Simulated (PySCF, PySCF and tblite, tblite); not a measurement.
# C₆H₉FO₂: a path driven as rotation about a bond, and NMR exchange, part 2 of 2

PySCF and tblite. Atoms count from 0.

## 7. Shieldings, saddle of leg 1: PBE0/pcSseg-1

Job settings and geometry (Å):

```
{"job": {"kind": "nmr", "xc": "PBE0", "basis": "pcSseg-1", "pop": false}, "charge": 0, "multiplicity": 1}
C      2.277614     0.509656     0.452646
C      1.937838    -0.618207    -0.479029
O      2.673674    -1.505381    -0.783049
O      0.668659    -0.531218    -1.021256
C     -0.369747    -1.076865    -0.249933
C     -1.756120    -0.945590    -0.782617
C     -1.350747    -0.161133     0.440457
C     -1.197621     1.329879     0.304652
F     -2.430272     1.942633     0.303622
H      3.315049     0.433666     0.763888
H      2.104985     1.458074    -0.050961
H      1.626256     0.464331     1.323632
H     -0.089381    -1.998118     0.252607
H     -2.431792    -1.778344    -0.673614
H     -1.874772    -0.391984    -1.700306
H     -1.743522    -0.482876     1.396924
H     -0.715249     1.587046    -0.643445
H     -0.644851     1.764431     1.145783
```

What it wrote:

```text
coarse grid: 15360 points
cycle   1  E = -483.4509412888  dE =  1.492e+00  |g| = 1.008e+00  |ddm| = 3.712e+00
cycle   2  E = -483.0555219034  dE =  3.954e-01  |g| = 1.794e+00  |ddm| = 1.855e+00
cycle   3  E = -483.6255926301  dE = -5.701e-01  |g| = 2.725e-01  |ddm| = 1.318e+00
cycle   4  E = -483.6387840551  dE = -1.319e-02  |g| = 8.924e-02  |ddm| = 2.429e-01
cycle   5  E = -483.6399734677  dE = -1.189e-03  |g| = 2.613e-02  |ddm| = 6.516e-02
cycle   6  E = -483.6401147278  dE = -1.413e-04  |g| = 5.892e-03  |ddm| = 2.125e-02
cycle   7  E = -483.6401211888  dE = -6.461e-06  |g| = 1.671e-03  |ddm| = 5.014e-03
final grid: 149616 points
cycle   8  E = -483.7217378834  dE = -3.514e-05  |g| = 1.576e-02  |ddm| = 3.337e-02
cycle   9  E = -483.7216556133  dE =  8.227e-05  |g| = 2.650e-02  |ddm| = 2.666e-02
cycle  10  E = -483.7217833588  dE = -1.277e-04  |g| = 3.074e-03  |ddm| = 1.694e-02
cycle  11  E = -483.7217851087  dE = -1.750e-06  |g| = 4.771e-04  |ddm| = 2.156e-03
cycle  12  E = -483.7217851439  dE = -3.513e-08  |g| = 1.857e-04  |ddm| = 5.031e-04
cycle  13  E = -483.7217851506  dE = -6.734e-09  |g| = 3.177e-05  |ddm| = 1.698e-04
cycle  14  E = -483.7217851508  dE = -1.879e-10  |g| = 1.155e-05  |ddm| = 3.403e-05
converged SCF energy = -483.7217851508

GIAO shielding tensors (ppm)
atom      isotropic    diamagn.    paramagn.     s11        s22        s33       span
  0 C      162.769     251.876     -89.107    141.111    156.004    191.191     50.081
  1 C        5.327     247.596    -242.269   -108.708     57.463     67.225    175.933
  2 O     -213.510     397.032    -610.542   -575.627   -320.029    255.126    830.753
  3 O      167.530     404.179    -236.649     55.903    179.526    267.160    211.257
  4 C      127.431     246.195    -118.764     78.802    107.452    196.039    117.237
  5 C      174.053     256.491     -82.438    144.065    168.953    209.141     65.076
  6 C      165.248     253.936     -88.687    128.599    161.670    205.477     76.878
  7 C       99.583     243.631    -144.048     61.777     84.661    152.309     90.532
  8 F      421.607     468.092     -46.485    393.116    415.227    456.478     63.363
  9 H       29.707      27.720       1.987     25.381     27.807     35.933     10.552
 10 H       29.780      30.353      -0.573     25.890     29.824     33.626      7.736
 11 H       29.481      32.260      -2.780     25.409     30.997     32.037      6.629
 12 H       28.052      31.661      -3.610     22.567     27.569     34.019     11.452
 13 H       30.695      31.231      -0.536     25.307     26.097     40.679     15.372
 14 H       30.667      31.845      -1.179     25.951     28.349     37.699     11.748
 15 H       30.497      32.245      -1.748     24.842     27.476     39.172     14.330
 16 H       27.207      30.935      -3.727     21.654     29.294     30.674      9.020
 17 H       26.423      30.258      -3.835     20.824     28.352     30.093      9.269
```

Run time: 49 s. Hardware: 1 thread of Arm Neoverse N1, shared host; peak memory 0.9 GiB.

In short: HOMO -7.90 eV, LUMO -0.51 eV; dipole 2.12 D.

## 8. Shieldings, end: PBE0/pcSseg-1

Job settings and geometry (Å):

```
{"job": {"kind": "nmr", "xc": "PBE0", "basis": "pcSseg-1", "pop": false}, "charge": 0, "multiplicity": 1}
C      2.174518    -0.091254     0.800874
C      1.865014    -0.232285    -0.669141
O      2.642370     0.026963    -1.542738
O      0.641682    -0.693538    -1.007835
C     -0.329739    -0.973362    -0.040922
C     -1.745339    -1.019830    -0.518464
C     -1.295560     0.112388     0.364980
C     -1.151616     1.486407    -0.237077
F     -2.371701     2.119296    -0.264145
H      3.132474     0.409272     0.905167
H      1.400714     0.477850     1.310229
H      2.240958    -1.077628     1.257361
H     -0.012177    -1.685692     0.713937
H     -2.401236    -1.773186    -0.112983
H     -1.913354    -0.794533    -1.559588
H     -1.637676     0.116230     1.392746
H     -0.795326     1.432833    -1.270378
H     -0.487996     2.126534     0.356816
```

What it wrote:

```text
coarse grid: 15360 points
cycle   1  E = -483.4605100277  dE =  1.523e+00  |g| = 1.007e+00  |ddm| = 3.716e+00
cycle   2  E = -483.0260168566  dE =  4.345e-01  |g| = 1.840e+00  |ddm| = 2.022e+00
cycle   3  E = -483.6319912773  dE = -6.060e-01  |g| = 3.019e-01  |ddm| = 1.491e+00
cycle   4  E = -483.6481403394  dE = -1.615e-02  |g| = 9.603e-02  |ddm| = 2.588e-01
cycle   5  E = -483.6494992661  dE = -1.359e-03  |g| = 2.939e-02  |ddm| = 6.836e-02
cycle   6  E = -483.6496810361  dE = -1.818e-04  |g| = 6.186e-03  |ddm| = 2.318e-02
cycle   7  E = -483.6496877228  dE = -6.687e-06  |g| = 1.988e-03  |ddm| = 5.140e-03
final grid: 149616 points
cycle   8  E = -483.7315040271  dE = -4.589e-05  |g| = 1.545e-02  |ddm| = 3.986e-02
cycle   9  E = -483.7314332452  dE =  7.078e-05  |g| = 2.506e-02  |ddm| = 2.651e-02
cycle  10  E = -483.7315478078  dE = -1.146e-04  |g| = 3.008e-03  |ddm| = 1.689e-02
cycle  11  E = -483.7315494708  dE = -1.663e-06  |g| = 5.708e-04  |ddm| = 2.164e-03
cycle  12  E = -483.7315495208  dE = -5.002e-08  |g| = 2.091e-04  |ddm| = 5.473e-04
cycle  13  E = -483.7315495294  dE = -8.581e-09  |g| = 3.630e-05  |ddm| = 1.886e-04
cycle  14  E = -483.7315495296  dE = -2.511e-10  |g| = 1.349e-05  |ddm| = 4.056e-05
converged SCF energy = -483.7315495296

GIAO shielding tensors (ppm)
atom      isotropic    diamagn.    paramagn.     s11        s22        s33       span
  0 C      165.666     253.978     -88.312    149.163    160.486    187.348     38.184
  1 C       12.669     246.864    -234.195    -87.689     57.079     68.618    156.307
  2 O     -149.666     397.375    -547.041   -470.976   -235.406    257.384    728.359
  3 O      118.796     401.530    -282.734    -75.144    197.549    233.983    309.128
  4 C      131.496     247.967    -116.470     90.812    110.975    192.702    101.890
  5 C      171.797     256.061     -84.263    144.095    166.597    204.700     60.606
  6 C      164.294     253.978     -89.684    127.868    161.945    203.070     75.202
  7 C      100.338     243.432    -143.094     64.143     84.969    151.901     87.758
  8 F      425.865     467.771     -41.907    395.627    421.165    460.802     65.175
  9 H       29.631      28.222       1.409     25.615     27.550     35.728     10.114
 10 H       29.547      33.558      -4.011     24.441     31.189     33.011      8.570
 11 H       29.525      29.744      -0.218     25.669     28.715     34.190      8.521
 12 H       28.091      32.566      -4.475     22.739     27.662     33.871     11.132
 13 H       30.570      31.088      -0.517     25.161     26.270     40.280     15.119
 14 H       30.498      31.715      -1.216     25.663     27.918     37.913     12.250
 15 H       30.362      32.430      -2.068     25.243     27.218     38.625     13.383
 16 H       27.329      30.561      -3.232     21.595     29.506     30.887      9.292
 17 H       26.595      30.175      -3.580     20.864     29.040     29.880      9.016
```

Run time: 48 s. Hardware: 1 thread of Arm Neoverse N1, shared host; peak memory 0.89 GiB.

Key values: HOMO -7.96 eV, LUMO 0.10 eV; dipole 4.14 D.

## 9. Barriers, rates and exchange

Job settings and geometry (Å):

```
{"job": {"smiles": "CC(=O)O[C@@H]1C[C@@H]1CF", "charge": 0, "mult": 1, "motion": "rotation", "what": "ester", "atoms": [1, 3], "drives": [{"terms": [["t", [0, 1, 3, 4], 0.5], ["t", [2, 1, 3, 4], 0.5]], "by": 180, "n": 12}], "study": "path", "level": {"kind": "nmr", "xc": "PBE0", "basis": "pcSseg-1"}, "fields": [80, 200, 500], "first": 0, "seed": 497, "kind": "path"}, "charge": 0, "multiplicity": 1}
C      2.913234     0.520499    -0.091193
C      1.798647    -0.415089     0.290039
O      1.870768    -1.287569     1.112211
O      0.695623    -0.159662    -0.432208
C     -0.427602    -0.981869    -0.211840
C     -1.592225    -0.787850    -1.124004
C     -1.685935    -0.344554     0.311850
C     -1.676820     1.125901     0.632398
F     -2.946254     1.648175     0.534955
H      3.653429    -0.034329    -0.664397
H      2.531715     1.340931    -0.690046
H      3.395308     0.892555     0.808763
H     -0.156123    -1.970281     0.140367
H     -2.147737    -1.655531    -1.441399
H     -1.501136    -0.017271    -1.873352
H     -2.295768    -0.935074     0.983415
H     -1.050264     1.682076    -0.071412
H     -1.344282     1.308908     1.660556
```

What it wrote:

```text
stationary points (kcal/mol above the start)
  n  kind          group   xTB      DFT    lowest mode
  0  minimum      C1       0.00     0.00     -15.8
  1  saddle       C1      13.86    12.18    -111.0
  2  minimum      C1       5.74     5.94      56.8

GFN2-xTB energies: T/K, barrier G, reaction G (kcal/mol), k forward, k back (1/s)
 150.00    14.09     6.50   9.21e-09       26.9
 200.00    14.34     6.71   0.000882   1.89e+04
 250.00    14.60     6.91      0.898   9.91e+05
 298.15    14.85     7.10         81    1.3e+07
 350.00    15.12     7.30   2.64e+03   9.52e+07
 400.00    15.38     7.48   3.29e+04   4.01e+08
 500.00    15.91     7.83   1.16e+06   3.06e+09

PBE0/pcSseg-1 + D3(BJ) energies: T/K, barrier G, reaction G (kcal/mol), k forward, k back (1/s)
 150.00    12.42     6.70    2.5e-06   1.43e+04
 200.00    12.67     6.91      0.059   2.09e+06
 250.00    12.93     7.11       25.9   4.27e+07
 298.15    13.18     7.30   1.36e+03   3.05e+08
 350.00    13.45     7.50   2.92e+04    1.4e+09
 400.00    13.71     7.68   2.69e+05   4.22e+09
 500.00    14.24     8.02   6.24e+06   2.01e+10
```

Barriers by level (kcal/mol; entropies in cal/(mol K)). Zero-point and thermal terms come from xTB in every row. ΔG‡ leaves symmetry out; the rate counts one path; effective ΔG‡, where given, is the barrier that would give that rate by Eyring's equation alone:

```
                 level    ΔE‡  with zero-point    ΔH‡   ΔS‡  ΔG‡ (298 K)  ΔE of reaction  k at 298 K (1/s)  effective ΔG‡
              GFN2-xTB  13.85            13.46  12.87  -6.6        14.85            5.74                81          14.85
PBE0/pcSseg-1 + D3(BJ)  12.18            11.78  11.20  -6.6        13.18            5.94           1.4e+03          13.18
```

Sites that the driver pairs across this motion, and where their lines would merge (no couplings; faster rotations, inversion at nitrogen or exchange between molecules can average them sooner):

```
nucleus        sites: shielding (ppm)  proton frequency (MHz)  spread (Hz)  coalescence (K)  lines at 298 K
    17O  O2: -102.9; O2 (end): -149.7                     500         3173        not given               –
     1H  H12: 26.89; H12 (end): 28.09                     500          598        not given               –
    19F    F8: 425.0; F8 (end): 425.9                     500          394        not given               –
    13C    C4: 133.9; C4 (end): 131.5                     500          298        not given               –
    13C    C5: 173.7; C5 (end): 171.8                     500          239        not given               –
    13C      C1: 10.9; C1 (end): 12.7                     500          225        not given               –
    13C    C6: 165.8; C6 (end): 164.3                     500          184        not given               –
    13C    C0: 164.3; C0 (end): 165.7                     500          169        not given               –
```

A dash: the driver gave no coalescence for this row (it judged the minor form too scarce).

Rows that set an atom against itself at the end compare its shielding in the two forms.

Lines of quadrupolar nuclei are broad, so their coalescence could hardly be seen.

## 10. What came out

The summary covers parts 1 to 2.

```
                        quantity                               value
barrier (PBE0/pcSseg-1 + D3(BJ))  ΔE‡ 12.2, ΔG‡(298 K) 13.2 kcal/mol
              barrier (GFN2-xTB)                   ΔE‡ 13.8 kcal/mol
                   rate at 298 K                         1.4e+03 s⁻¹
                 end of the path         5.9 kcal/mol from the start
```

In words: The barrier is 12.2 kcal/mol at the DFT level (xTB: 13.8); with thermal terms and the count of paths the DFT value gives a rate of 1.4e+03 s⁻¹ at 298 K. An error of 1.4 kcal/mol changes that rate tenfold. A minimum keeps an imaginary mode.
